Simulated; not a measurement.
# ThCl3 (ReO3 type): from the first guess to the electronic structure

What volume does ThCl3 (ReO3 type) take, and is it a metal or an insulator at this level? The pressure is brought towards zero step by step, and the electronic structure follows. The cell was built by placing the elements on the sites of a structure type; the runs don't test whether it is the stable form.

Method: DFT PBE, scalar-relativistic, plane waves, PAW.

1 further run of the same task is left out (it didn't finish).

## Step 1: The system as given

Symmetry: Pm-3m, No. 221, cubic system. Conventional cell: a = 5.972 Å, b = 5.972 Å, c = 5.972 Å, α = 90.00°, β = 90.00°, γ = 90.00°. Th (site symmetry m-3m) has 6 Cl at 2.99 Å as nearest neighbours. Cl (site symmetry 4/mmm) has 2 Th at 2.99 Å as nearest neighbours.

Structure file:

```cif
data_structure
_symmetry_space_group_name_H-M 'Pm-3m'
_symmetry_Int_Tables_number 221
_cell_length_a 5.9717
_cell_length_b 5.9717
_cell_length_c 5.9717
_cell_angle_alpha 90.000
_cell_angle_beta 90.000
_cell_angle_gamma 90.000
_cell_volume 212.96
loop_
_atom_site_label
_atom_site_type_symbol
_atom_site_symmetry_multiplicity
_atom_site_Wyckoff_symbol
_atom_site_fract_x
_atom_site_fract_y
_atom_site_fract_z
_atom_site_occupancy
Th1 Th 1 a 0.00000 0.00000 0.00000 1
Cl1 Cl 3 d 0.50000 0.00000 0.00000 1
```

## Step 2: At the starting volume (PBE, 4×4×4 mesh)

input.yaml reads:

```yaml
crystal:
  lattice:
    - [5.9717187565, 0.0, 0.0]
    - [0.0, 5.9717187565, 0.0]
    - [0.0, 0.0, 5.9717187565]
  atoms:
    - { symbol: Th, position: [0.0, 0.0, 0.0] }
    - { symbol: Cl, position: [0.5, 0.0, 0.0] }
    - { symbol: Cl, position: [0.0, 0.0, 0.5] }
    - { symbol: Cl, position: [0.0, 0.5, 0.0] }
basis:
  ecutwfc: 420
  ecutrho_ratio: 4
kpoints:
  mp_grid: { grid: [4, 4, 4] }
hamiltonian:
  xc: pbe
scf:
  occupations: { method: gaussian, width: 0.05 }
output:
  forces: true
  stress: true
  eigenvalues: true
```

Started as:

```console
$ dft run input.yaml --threads 2 --pin off --max-ram 3072MiB --backend cpu --events-out ev --progress --plain --runs-dir out
```

The program printed (excerpt; [...] marks lines left out):

```text
Warning: RAYON_NUM_THREADS=2 ignored (pool sized by the plan → 2); use --threads N
[...]
Pseudopotentials: kind: paw
Pseudopotential: Th, paw, valence charge 12, recommended cutoff 420 eV (normal), Th.paw
Pseudopotential: Cl, paw, valence charge 7, recommended cutoff 420 eV (normal), Cl.paw
Functional definition: PBE
[...]
Crystal: 4 atoms, lattice volume = 212.960 Å³
Basis set: ecut = 420 eV, 4139 PW (Γ), exchange–correlation on 80×80×80 points (8 copies of the dense FFT grid, shifted against one another)
Bands: 21, of which v1, the nominal top of the filled ones, is band 17 counted from 1 (16 counted from 0)
Symmetry: 48 space group operations
Space group: Pm-3m (ITA 221), of the structure as read, at distance tolerance 6.0e-5 Å
k-points: 10 of 64
[...]
SCF iter   1: F=—  HF=-16478.535192 eV  |F-HF|=—  |Δ(HF+E_count)|=         —  Δρ=3.10e-3  dr2=1.26e-2  ethr=1.77e-3  ⟨swp⟩=5.5  Hψ=1958  notcnv=0
[...]
SCF iter   7: F=-16478.548244 eV  HF=-16478.548244 eV  |F-HF|=5.22e-8  |Δ(HF+E_count)|=   2.20e-6  Δρ=5.33e-6  dr2=5.44e-8  ethr=3.03e-10  ⟨swp⟩=5.6  Hψ=1259  notcnv=0
[...]
SCF converged after 7 iterations
Free energy (F): -16478.548244 eV
[...]
E sigma→0 (E₀):  -16478.533872 eV
Entropy (-TS):   -0.028744 eV (-7.186 meV/atom)
Fermi energy:    2.924478 eV
[...]
--- Forces (eV/Å), atoms counted from 1 ---
  atom   1  Th    -0.00000000    -0.00000000    -0.00000000
  atom   2  Cl     0.00000000    -0.00000000    -0.00000000
  atom   3  Cl     0.00000000     0.00000000    -0.00000000
  atom   4  Cl     0.00000000    -0.00000000     0.00000000
[...]
--- Stress (GPa, compression-positive) ---
       -4.775895       0.000000       0.000000
        0.000000      -4.775895       0.000000
        0.000000       0.000000      -4.775895
  P = ⅓ Tr σ = -4.7759 GPa (-47.759 kbar)
--- Band table (eV; the first three rows and the last of 10) ---
  k-point 0: bands = ["-38.9009", "-16.8628", "-16.8628", "-16.8628", "-14.0690", "-13.9720", "-13.9720", "-2.5767", "-2.5767", "-2.5767", "-1.9336", "-1.9336", "-1.9336", "-1.8439", "-1.8439", "-1.8439", "2.7899", "2.7899", "2.7899", "3.1312", "3.2465", "3.2465", "3.2465", "3.4629", "3.5294"]
[...]
```

It took 2.1 s on 2 threads of Arm Neoverse V1, shared host; peak memory 0.43 GiB.

This gives: volume 53.240 Å³/atom, pressure -4.78 GPa, a metal on this mesh.

## Step 3: Next volume: 51.545 Å³/atom (PBE, 4×4×4 mesh)

Edit input.yaml of step 2 so:

```diff
@@ -2,5 +2,5 @@
   lattice:
-    - [5.9717187565, 0.0, 0.0]
-    - [0.0, 5.9717187565, 0.0]
-    - [0.0, 0.0, 5.9717187565]
+    - [5.9076555139, 0.0, 0.0]
+    - [0.0, 5.9076555139, 0.0]
+    - [0.0, 0.0, 5.9076555139]
   atoms:
```

Started as:

```console
$ dft run input.yaml --threads 2 --pin off --max-ram 3072MiB --backend cpu --events-out ev --progress --plain --runs-dir out
```

The program printed (excerpt; [...] marks lines left out):

```text
Warning: RAYON_NUM_THREADS=2 ignored (pool sized by the plan → 2); use --threads N
[...]
[... 4 set-up lines as earlier in the session ...]
[...]
Crystal: 4 atoms, lattice volume = 206.180 Å³
Basis set: ecut = 420 eV, 3959 PW (Γ), exchange–correlation on 80×80×80 points (8 copies of the dense FFT grid, shifted against one another)
Bands: 21, of which v1, the nominal top of the filled ones, is band 17 counted from 1 (16 counted from 0)
[... 1 set-up line as earlier in the session ...]
Space group: Pm-3m (ITA 221), of the structure as read, at distance tolerance 5.9e-5 Å
k-points: 10 of 64
[...]
SCF iter   1: F=—  HF=-16478.734718 eV  |F-HF|=—  |Δ(HF+E_count)|=         —  Δρ=3.23e-3  dr2=1.50e-2  ethr=1.77e-3  ⟨swp⟩=5.4  Hψ=1950  notcnv=0
[...]
SCF iter   8: F=-16478.744676 eV  HF=-16478.744676 eV  |F-HF|=3.64e-10  |Δ(HF+E_count)|=   1.47e-8  Δρ=1.04e-6  dr2=2.37e-9  ethr=5.47e-11  ⟨swp⟩=2.0  Hψ=801  notcnv=0
[...]
SCF converged after 8 iterations
Free energy (F): -16478.744676 eV
[...]
E sigma→0 (E₀):  -16478.731210 eV
Entropy (-TS):   -0.026933 eV (-6.733 meV/atom)
Fermi energy:    3.171156 eV
[...]
--- Forces (eV/Å), atoms counted from 1 ---
  atom   1  Th     0.00000000     0.00000000     0.00000000
  atom   2  Cl    -0.00000000    -0.00000000     0.00000000
  atom   3  Cl     0.00000000     0.00000000     0.00000000
  atom   4  Cl     0.00000000     0.00000000    -0.00000000
[...]
--- Stress (GPa, compression-positive) ---
       -4.493920      -0.000000       0.000000
        0.000000      -4.493920       0.000000
        0.000000       0.000000      -4.493920
  P = ⅓ Tr σ = -4.4939 GPa (-44.939 kbar)
--- Band table (eV; the first three rows and the last of 10) ---
[... band rows left out ...]
[...]
```

Wall time 2.3 s (2 threads of Arm Neoverse V1, shared host); peak memory 0.42 GiB.

Result: volume 51.545 Å³/atom, pressure -4.49 GPa, metallic.

## Step 4: Stepping to 48.968 Å³/atom (PBE, 4×4×4 mesh)

Edit input.yaml of step 3 so:

```diff
@@ -2,5 +2,5 @@
   lattice:
-    - [5.9076555139, 0.0, 0.0]
-    - [0.0, 5.9076555139, 0.0]
-    - [0.0, 0.0, 5.9076555139]
+    - [5.8075064121, 0.0, 0.0]
+    - [0.0, 5.8075064121, 0.0]
+    - [0.0, 0.0, 5.8075064121]
   atoms:
```

Started as:

```console
$ dft run input.yaml --threads 2 --pin off --max-ram 3072MiB --backend cpu --events-out ev --progress --plain --runs-dir out
```

The program printed (excerpt; [...] marks lines left out):

```text
Warning: RAYON_NUM_THREADS=2 ignored (pool sized by the plan → 2); use --threads N
[...]
[... 4 set-up lines as earlier in the session ...]
[...]
Crystal: 4 atoms, lattice volume = 195.871 Å³
Basis set: ecut = 420 eV, 3887 PW (Γ), exchange–correlation on 80×80×80 points (8 copies of the dense FFT grid, shifted against one another)
Bands: 21, of which v1, the nominal top of the filled ones, is band 17 counted from 1 (16 counted from 0)
[... 1 set-up line as earlier in the session ...]
Space group: Pm-3m (ITA 221), of the structure as read, at distance tolerance 5.8e-5 Å
k-points: 10 of 64
[...]
SCF iter   1: F=—  HF=-16479.012102 eV  |F-HF|=—  |Δ(HF+E_count)|=         —  Δρ=3.65e-3  dr2=2.31e-2  ethr=1.77e-3  ⟨swp⟩=5.3  Hψ=1955  notcnv=0
[...]
SCF iter   8: F=-16479.015707 eV  HF=-16479.015707 eV  |F-HF|=1.57e-9  |Δ(HF+E_count)|=   7.70e-8  Δρ=6.45e-7  dr2=6.51e-10  ethr=1.04e-10  ⟨swp⟩=3.0  Hψ=915  notcnv=0
[...]
SCF converged after 8 iterations
Free energy (F): -16479.015707 eV
[...]
E sigma→0 (E₀):  -16479.003887 eV
Entropy (-TS):   -0.023639 eV (-5.910 meV/atom)
Fermi energy:    3.568462 eV
[...]
--- Forces (eV/Å), atoms counted from 1 ---
  atom   1  Th    -0.00000000    -0.00000000     0.00000000
  atom   2  Cl    -0.00000000    -0.00000000    -0.00000000
  atom   3  Cl     0.00000000     0.00000000     0.00000000
  atom   4  Cl     0.00000000     0.00000000     0.00000000
[...]
--- Stress (GPa, compression-positive) ---
       -3.890091      -0.000000       0.000000
        0.000000      -3.890091       0.000000
        0.000000       0.000000      -3.890091
  P = ⅓ Tr σ = -3.8901 GPa (-38.901 kbar)
--- Band table (eV; the first three rows and the last of 10) ---
[... band rows left out ...]
[...]
```

It took 2.3 s on 2 threads of Arm Neoverse V1, shared host; peak memory 0.42 GiB.

In short: volume 48.968 Å³/atom, pressure -3.89 GPa, a metal on this mesh.

## Step 5: Next volume: 46.519 Å³/atom (PBE, 4×4×4 mesh)

Edit input.yaml of step 4 so:

```diff
@@ -2,5 +2,5 @@
   lattice:
-    - [5.8075064121, 0.0, 0.0]
-    - [0.0, 5.8075064121, 0.0]
-    - [0.0, 0.0, 5.8075064121]
+    - [5.7090550806, 0.0, 0.0]
+    - [0.0, 5.7090550806, 0.0]
+    - [0.0, 0.0, 5.7090550806]
   atoms:
```

Started as:

```console
$ dft run input.yaml --threads 2 --pin off --max-ram 3072MiB --backend cpu --events-out ev --progress --plain --runs-dir out
```

The program printed (excerpt; [...] marks lines left out):

```text
Warning: RAYON_NUM_THREADS=2 ignored (pool sized by the plan → 2); use --threads N
[...]
[... 4 set-up lines as earlier in the session ...]
[...]
Crystal: 4 atoms, lattice volume = 186.077 Å³
Basis set: ecut = 420 eV, 3743 PW (Γ), exchange–correlation on 80×80×80 points (8 copies of the dense FFT grid, shifted against one another)
Bands: 21, of which v1, the nominal top of the filled ones, is band 17 counted from 1 (16 counted from 0)
[... 1 set-up line as earlier in the session ...]
Space group: Pm-3m (ITA 221), of the structure as read, at distance tolerance 5.7e-5 Å
k-points: 10 of 64
[...]
SCF iter   1: F=—  HF=-16479.231424 eV  |F-HF|=—  |Δ(HF+E_count)|=         —  Δρ=4.11e-3  dr2=3.28e-2  ethr=1.77e-3  ⟨swp⟩=4.8  Hψ=912  notcnv=0
[...]
SCF iter   8: F=-16479.229352 eV  HF=-16479.229352 eV  |F-HF|=1.24e-9  |Δ(HF+E_count)|=   9.30e-9  Δρ=9.77e-7  dr2=2.16e-9  ethr=3.03e-10  ⟨swp⟩=8.0  Hψ=1147  notcnv=0
[...]
SCF converged after 8 iterations
Free energy (F): -16479.229352 eV
[...]
E sigma→0 (E₀):  -16479.219279 eV
Entropy (-TS):   -0.020147 eV (-5.037 meV/atom)
Fermi energy:    3.977724 eV
[...]
--- Forces (eV/Å), atoms counted from 1 ---
  atom   1  Th    -0.00000000     0.00000000    -0.00000000
  atom   2  Cl     0.00000000    -0.00000000     0.00000000
  atom   3  Cl     0.00000000     0.00000000     0.00000000
  atom   4  Cl     0.00000000     0.00000000     0.00000000
[...]
--- Stress (GPa, compression-positive) ---
       -3.048446      -0.000000       0.000000
        0.000000      -3.048446       0.000000
        0.000000       0.000000      -3.048446
  P = ⅓ Tr σ = -3.0484 GPa (-30.484 kbar)
--- Band table (eV; the first three rows and the last of 10) ---
[... band rows left out ...]
[...]
```

Run time: 2.2 s. Hardware: 2 threads of Arm Neoverse V1, shared host; peak memory 0.42 GiB.

In short: volume 46.519 Å³/atom, pressure -3.05 GPa, metallic.

## Step 6: Next volume: 44.193 Å³/atom (PBE, 4×4×4 mesh)

Edit input.yaml of step 5 so:

```diff
@@ -2,5 +2,5 @@
   lattice:
-    - [5.7090550806, 0.0, 0.0]
-    - [0.0, 5.7090550806, 0.0]
-    - [0.0, 0.0, 5.7090550806]
+    - [5.6122727382, 0.0, 0.0]
+    - [0.0, 5.6122727382, 0.0]
+    - [0.0, 0.0, 5.6122727382]
   atoms:
```

Started as:

```console
$ dft run input.yaml --threads 2 --pin off --max-ram 3072MiB --backend cpu --events-out ev --progress --plain --runs-dir out
```

The program printed (excerpt; [...] marks lines left out):

```text
Warning: RAYON_NUM_THREADS=2 ignored (pool sized by the plan → 2); use --threads N
[...]
[... 4 set-up lines as earlier in the session ...]
[...]
Crystal: 4 atoms, lattice volume = 176.773 Å³
Basis set: ecut = 420 eV, 3407 PW (Γ), exchange–correlation on 80×80×80 points (8 copies of the dense FFT grid, shifted against one another)
Bands: 21, of which v1, the nominal top of the filled ones, is band 17 counted from 1 (16 counted from 0)
[... 1 set-up line as earlier in the session ...]
Space group: Pm-3m (ITA 221), of the structure as read, at distance tolerance 5.6e-5 Å
k-points: 10 of 64
[...]
SCF iter   1: F=—  HF=-16479.380499 eV  |F-HF|=—  |Δ(HF+E_count)|=         —  Δρ=4.40e-3  dr2=3.81e-2  ethr=1.77e-3  ⟨swp⟩=4.7  Hψ=924  notcnv=0
[...]
SCF iter   8: F=-16479.375144 eV  HF=-16479.375144 eV  |F-HF|=2.21e-9  |Δ(HF+E_count)|=   1.86e-8  Δρ=1.24e-6  dr2=3.22e-9  ethr=3.03e-10  ⟨swp⟩=6.8  Hψ=1042  notcnv=0
[...]
SCF converged after 8 iterations
Free energy (F): -16479.375144 eV
[...]
E sigma→0 (E₀):  -16479.366687 eV
Entropy (-TS):   -0.016913 eV (-4.228 meV/atom)
Fermi energy:    4.402099 eV
[...]
--- Forces (eV/Å), atoms counted from 1 ---
  atom   1  Th     0.00000000    -0.00000000    -0.00000000
  atom   2  Cl    -0.00000000    -0.00000000     0.00000000
  atom   3  Cl     0.00000000     0.00000000     0.00000000
  atom   4  Cl     0.00000000     0.00000000     0.00000000
[...]
--- Stress (GPa, compression-positive) ---
       -1.907258       0.000000       0.000000
        0.000000      -1.907258       0.000000
        0.000000       0.000000      -1.907258
  P = ⅓ Tr σ = -1.9073 GPa (-19.073 kbar)
--- Band table (eV; the first three rows and the last of 10) ---
[... band rows left out ...]
[...]
```

It took 1.7 s on 2 threads of Arm Neoverse V1, shared host; peak memory 0.4 GiB.

Read off: volume 44.193 Å³/atom, pressure -1.91 GPa, no gap.

## Step 7: Volume 41.984 Å³/atom (PBE, 4×4×4 mesh)

Edit input.yaml of step 6 so:

```diff
@@ -2,5 +2,5 @@
   lattice:
-    - [5.6122727382, 0.0, 0.0]
-    - [0.0, 5.6122727382, 0.0]
-    - [0.0, 0.0, 5.6122727382]
+    - [5.5171310914, 0.0, 0.0]
+    - [0.0, 5.5171310914, 0.0]
+    - [0.0, 0.0, 5.5171310914]
   atoms:
```

Started as:

```console
$ dft run input.yaml --threads 2 --pin off --max-ram 3072MiB --backend cpu --events-out ev --progress --plain --runs-dir out
```

The program printed (excerpt; [...] marks lines left out):

```text
Warning: RAYON_NUM_THREADS=2 ignored (pool sized by the plan → 2); use --threads N
[...]
[... 4 set-up lines as earlier in the session ...]
[...]
Crystal: 4 atoms, lattice volume = 167.934 Å³
Basis set: ecut = 420 eV, 3239 PW (Γ), exchange–correlation on 80×80×80 points (8 copies of the dense FFT grid, shifted against one another)
Bands: 21, of which v1, the nominal top of the filled ones, is band 17 counted from 1 (16 counted from 0)
[... 1 set-up line as earlier in the session ...]
Space group: Pm-3m (ITA 221), of the structure as read, at distance tolerance 5.5e-5 Å
k-points: 10 of 64
[...]
SCF iter   1: F=—  HF=-16479.447602 eV  |F-HF|=—  |Δ(HF+E_count)|=         —  Δρ=4.45e-3  dr2=3.80e-2  ethr=1.77e-3  ⟨swp⟩=4.6  Hψ=937  notcnv=0
[...]
SCF iter   8: F=-16479.440843 eV  HF=-16479.440843 eV  |F-HF|=2.23e-9  |Δ(HF+E_count)|=   5.96e-8  Δρ=1.25e-6  dr2=2.83e-9  ethr=3.03e-10  ⟨swp⟩=7.0  Hψ=1023  notcnv=0
[...]
SCF converged after 8 iterations
Free energy (F): -16479.440843 eV
[...]
E sigma→0 (E₀):  -16479.433470 eV
Entropy (-TS):   -0.014747 eV (-3.687 meV/atom)
Fermi energy:    4.843662 eV
[...]
--- Forces (eV/Å), atoms counted from 1 ---
  atom   1  Th     0.00000000     0.00000000     0.00000000
  atom   2  Cl     0.00000000    -0.00000000    -0.00000000
  atom   3  Cl     0.00000000     0.00000000    -0.00000000
  atom   4  Cl     0.00000000    -0.00000000    -0.00000000
[...]
--- Stress (GPa, compression-positive) ---
       -0.393311      -0.000000       0.000000
        0.000000      -0.393311       0.000000
        0.000000       0.000000      -0.393311
  P = ⅓ Tr σ = -0.3933 GPa (-3.933 kbar)
--- Band table (eV; the first three rows and the last of 10) ---
[... band rows left out ...]
[...]
```

Run time: 1.6 s. Hardware: 2 threads of Arm Neoverse V1, shared host; peak memory 0.4 GiB.

Result: volume 41.984 Å³/atom, pressure -0.39 GPa, metallic.

## Step 8: Volume 41.500 Å³/atom (PBE, 4×4×4 mesh)

Edit input.yaml of step 7 so:

```diff
@@ -2,5 +2,5 @@
   lattice:
-    - [5.5171310914, 0.0, 0.0]
-    - [0.0, 5.5171310914, 0.0]
-    - [0.0, 0.0, 5.5171310914]
+    - [5.4958543496, 0.0, 0.0]
+    - [0.0, 5.4958543496, 0.0]
+    - [0.0, 0.0, 5.4958543496]
   atoms:
```

Started as:

```console
$ dft run input.yaml --threads 2 --pin off --max-ram 3072MiB --backend cpu --events-out ev --progress --plain --runs-dir out
```

The program printed (excerpt; [...] marks lines left out):

```text
Warning: RAYON_NUM_THREADS=2 ignored (pool sized by the plan → 2); use --threads N
[...]
[... 4 set-up lines as earlier in the session ...]
[...]
Crystal: 4 atoms, lattice volume = 165.999 Å³
Basis set: ecut = 420 eV, 3239 PW (Γ), exchange–correlation on 80×80×80 points (8 copies of the dense FFT grid, shifted against one another)
Bands: 21, of which v1, the nominal top of the filled ones, is band 17 counted from 1 (16 counted from 0)
[... 2 set-up lines as earlier in the session ...]
k-points: 10 of 64
[...]
SCF iter   1: F=—  HF=-16479.449704 eV  |F-HF|=—  |Δ(HF+E_count)|=         —  Δρ=4.45e-3  dr2=3.77e-2  ethr=1.77e-3  ⟨swp⟩=4.6  Hψ=952  notcnv=0
[...]
SCF iter   8: F=-16479.443220 eV  HF=-16479.443220 eV  |F-HF|=3.15e-9  |Δ(HF+E_count)|=   2.95e-8  Δρ=1.19e-6  dr2=2.00e-9  ethr=3.03e-10  ⟨swp⟩=6.9  Hψ=1011  notcnv=0
[...]
SCF converged after 8 iterations
Free energy (F): -16479.443220 eV
[...]
E sigma→0 (E₀):  -16479.435980 eV
Entropy (-TS):   -0.014479 eV (-3.620 meV/atom)
Fermi energy:    4.945944 eV
[...]
--- Forces (eV/Å), atoms counted from 1 ---
  atom   1  Th    -0.00000000     0.00000000    -0.00000000
  atom   2  Cl    -0.00000000    -0.00000000    -0.00000000
  atom   3  Cl     0.00000000    -0.00000000     0.00000000
  atom   4  Cl     0.00000000     0.00000000    -0.00000000
[...]
--- Stress (GPa, compression-positive) ---
        0.008328      -0.000000       0.000000
        0.000000       0.008328       0.000000
        0.000000       0.000000       0.008328
  P = ⅓ Tr σ = 0.0083 GPa (0.083 kbar)
--- Band table (eV; the first three rows and the last of 10) ---
[... band rows left out ...]
[...]
```

Wall time 1.6 s (2 threads of Arm Neoverse V1, shared host); peak memory 0.4 GiB.

Read off: volume 41.500 Å³/atom, pressure 0.01 GPa, a metal on this mesh.

## Step 9: The same volume on a finer mesh

Edit input.yaml of step 8 so:

```diff
@@ -14,3 +14,3 @@
 kpoints:
-  mp_grid: { grid: [4, 4, 4] }
+  mp_grid: { grid: [6, 6, 6] }
 hamiltonian:
```

Started as:

```console
$ dft run input.yaml --threads 2 --pin off --max-ram 3072MiB --backend cpu --events-out ev --progress --plain --runs-dir out
```

The program printed (excerpt; [...] marks lines left out):

```text
Warning: RAYON_NUM_THREADS=2 ignored (pool sized by the plan → 2); use --threads N
[...]
[... 4 set-up lines as earlier in the session ...]
[...]
Crystal: 4 atoms, lattice volume = 165.999 Å³
Basis set: ecut = 420 eV, 3239 PW (Γ), exchange–correlation on 80×80×80 points (8 copies of the dense FFT grid, shifted against one another)
Bands: 21, of which v1, the nominal top of the filled ones, is band 17 counted from 1 (16 counted from 0)
[... 2 set-up lines as earlier in the session ...]
k-points: 20 of 216
[...]
SCF iter   1: F=—  HF=-16479.499216 eV  |F-HF|=—  |Δ(HF+E_count)|=         —  Δρ=6.04e-3  dr2=7.53e-2  ethr=1.77e-3  ⟨swp⟩=4.4  Hψ=1892  notcnv=0
[...]
SCF iter   7: F=-16479.482156 eV  HF=-16479.482156 eV  |F-HF|=5.76e-8  |Δ(HF+E_count)|=   1.64e-6  Δρ=5.70e-6  dr2=8.40e-8  ethr=3.03e-10  ⟨swp⟩=5.5  Hψ=2473  notcnv=0
[...]
SCF converged after 7 iterations
Free energy (F): -16479.482156 eV
[...]
E sigma→0 (E₀):  -16479.478189 eV
Entropy (-TS):   -0.007933 eV (-1.983 meV/atom)
Fermi energy:    4.799637 eV
[...]
--- Forces (eV/Å), atoms counted from 1 ---
  atom   1  Th    -0.00000000    -0.00000000     0.00000000
  atom   2  Cl     0.00000000    -0.00000000     0.00000000
  atom   3  Cl     0.00000000     0.00000000    -0.00000000
  atom   4  Cl     0.00000000    -0.00000000     0.00000000
[...]
--- Stress (GPa, compression-positive) ---
       -0.226253      -0.000000      -0.000000
        0.000000      -0.226253       0.000000
        0.000000       0.000000      -0.226253
  P = ⅓ Tr σ = -0.2263 GPa (-2.263 kbar)
--- Band table (eV; the first three rows and the last of 20) ---
[... band rows left out ...]
[...]
```

Run time: 2.7 s. Hardware: 2 threads of Arm Neoverse V1, shared host; peak memory 0.42 GiB.

Read off: volume 41.500 Å³/atom, pressure -0.23 GPa, no gap.

(Continued in part 2 of 2.)
